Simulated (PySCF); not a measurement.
# BiCl3 (bismuth trichloride): levels of theory compared

We compute a comparison of 3 runs (BHLYP/def2-SVP, M06-L/def2-SVP, r2SCAN/def2-SVP) of BiCl3 (bismuth trichloride). Input form: a Python script.

The results are computed with PySCF 2.14.0.

4 further runs of the same task are left out: 4 set aside as unsound or not needed.

## (1) Starting point

BiCl3 has 4 atoms, charge 0, and is taken as a singlet. As SMILES, `[Cl][Bi]([Cl])[Cl]`. Geometry: relaxed at PBE0-D4/def2-TZVP.

Bond lengths: Cl1–Bi2 2.424 Å, Bi2–Cl3 2.424 Å, Bi2–Cl4 2.424 Å. Angles: Cl1–Bi2–Cl3 98.0°, Cl1–Bi2–Cl4 98.0°, Cl3–Bi2–Cl4 98.0°.

## (2) The energy at BHLYP/def2-SVP (core potential) (run 1)

Contents of job.py:

```python
from pyscf import gto, dft

mol = gto.Mole()
mol.atom = '''
Cl     1.981378     0.900266     3.392436
Bi    -1.520474    -0.167808     0.639861
Cl     0.376244    -3.783232    -1.436570
Cl    -0.732269     2.936823    -2.634089
'''
mol.verbose = 3
mol.max_memory = 1860
mol.unit = 'bohr'
mol.spin = 0
mol.basis = 'def2-svp'
mol.ecp = {'Bi': 'def2-svp'}
mol.build()

mf = dft.RKS(mol, xc='bhandhlyp')
mf.conv_tol = 1e-10
mf.grids.level = 5
mf.kernel()
if not mf.converged:
    mf = mf.newton().run(mf.mo_coeff, mf.mo_occ)

energy = mf.e_tot
print('Final energy', energy)
```

Run with:

```console
OMP_NUM_THREADS=1 python job.py
```

Standard output:

```text
converged SCF energy = -1594.79482813583
Final energy -1594.7948281358276
```

Run time: 14 s. Hardware: 1 thread of Arm Neoverse V2, shared host; peak memory 0.42 GiB.

## (3) The energy at M06-L/def2-SVP (core potential) (run 2)

Contents of mol.xyz:

```xyz
4

Cl     1.048500     0.476400     1.795200
Bi    -0.804600    -0.088800     0.338600
Cl     0.199100    -2.002000    -0.760200
Cl    -0.387500     1.554100    -1.393900
```

Contents of input.py:

```python
# [Cl][Bi]([Cl])[Cl]
from pyscf import gto, dft

mol = gto.Mole()
mol.atom = 'mol.xyz'
mol.ecp = {'Bi': 'def2-svp'}
mol.basis = 'def2-svp'
mol.spin = 0
mol.verbose = 3
mol.max_memory = 1860
mol.build()

mf = dft.RKS(mol)
mf.xc = 'm06-l'
mf.conv_tol = 1e-10
mf.grids.level = 5
mf.kernel()
if not mf.converged:
    mf = mf.newton().run(mf.mo_coeff, mf.mo_occ)

e_tot = mf.e_tot
print('Final energy', e_tot)
```

Run with:

```console
OMP_NUM_THREADS=1 python input.py
```

Standard output:

```text
converged SCF energy = -1595.07083950968
Final energy -1595.0708395096842
```

It took 25 s on 1 thread of Arm Neoverse V2, shared host; peak memory 0.42 GiB.

## (4) The energy at r2SCAN/def2-SVP (core potential) (run 3)

Contents of calc.py:

```python
from pyscf import gto, dft

mol = gto.M(
    atom='Cl 1.048500 0.476400 1.795200; Bi -0.804600 -0.088800 0.338600; Cl 0.199100 -2.002000 -0.760200; Cl -0.387500 1.554100 -1.393900',
    max_memory=1860,
    spin=0,
    charge=0,
    verbose=3,
    basis='def2-svp',
    ecp={'Bi': 'def2-svp'},
)

mf = dft.RKS(mol, xc='r2scan')
mf.grids.level = 5
mf.conv_tol = 1e-10
mf.kernel()
if not mf.converged:
    mf = mf.newton().run(mf.mo_coeff, mf.mo_occ)

etot = mf.e_tot
print(f'total energy: {etot:.8f} hartree')
```

Run with:

```console
OMP_NUM_THREADS=1 python calc.py
```

Standard output:

```text
converged SCF energy = -1594.93888976518
total energy: -1594.93888977 hartree
```

Wall time 26 s (1 thread of Arm Neoverse V2, shared host); peak memory 0.42 GiB.

## (5) The series

| run | level | energy (Eh) | dipole moment (D) | HOMO energy (eV) | LUMO energy (eV) | wall time |
| --- | --- | --- | --- | --- | --- | --- |
| 1 | BHLYP/def2-SVP (core potential) | -1594.794828 | 4.22 | -9.55 | -1.12 | 14 s |
| 2 | M06-L/def2-SVP (core potential) | -1595.070840 | 4.44 | -7.67 | -2.47 | 25 s |
| 3 | r2SCAN/def2-SVP (core potential) | -1594.938890 | 3.99 | -7.73 | -2.60 | 26 s |

## (6) What came out

| quantity | value |
| --- | --- |
| run 3: total energy | -1594.93889 Eh |
| run 3: dipole moment | 3.99 D |
| run 3: HOMO energy | -7.73 eV |
| run 3: LUMO energy | -2.60 eV |
| run 3: HOMO–LUMO gap | 5.13 eV |

**Reading.** The dipole moment (its size) runs from 3.99 D (r2SCAN/def2-SVP) to 4.44 D (M06-L/def2-SVP). The HOMO–LUMO gap runs from 5.13 eV (r2SCAN/def2-SVP) to 8.43 eV (BHLYP/def2-SVP). Totals of different functionals can't be ranked against each other. All runs together took 64 s, the longest 26 s.
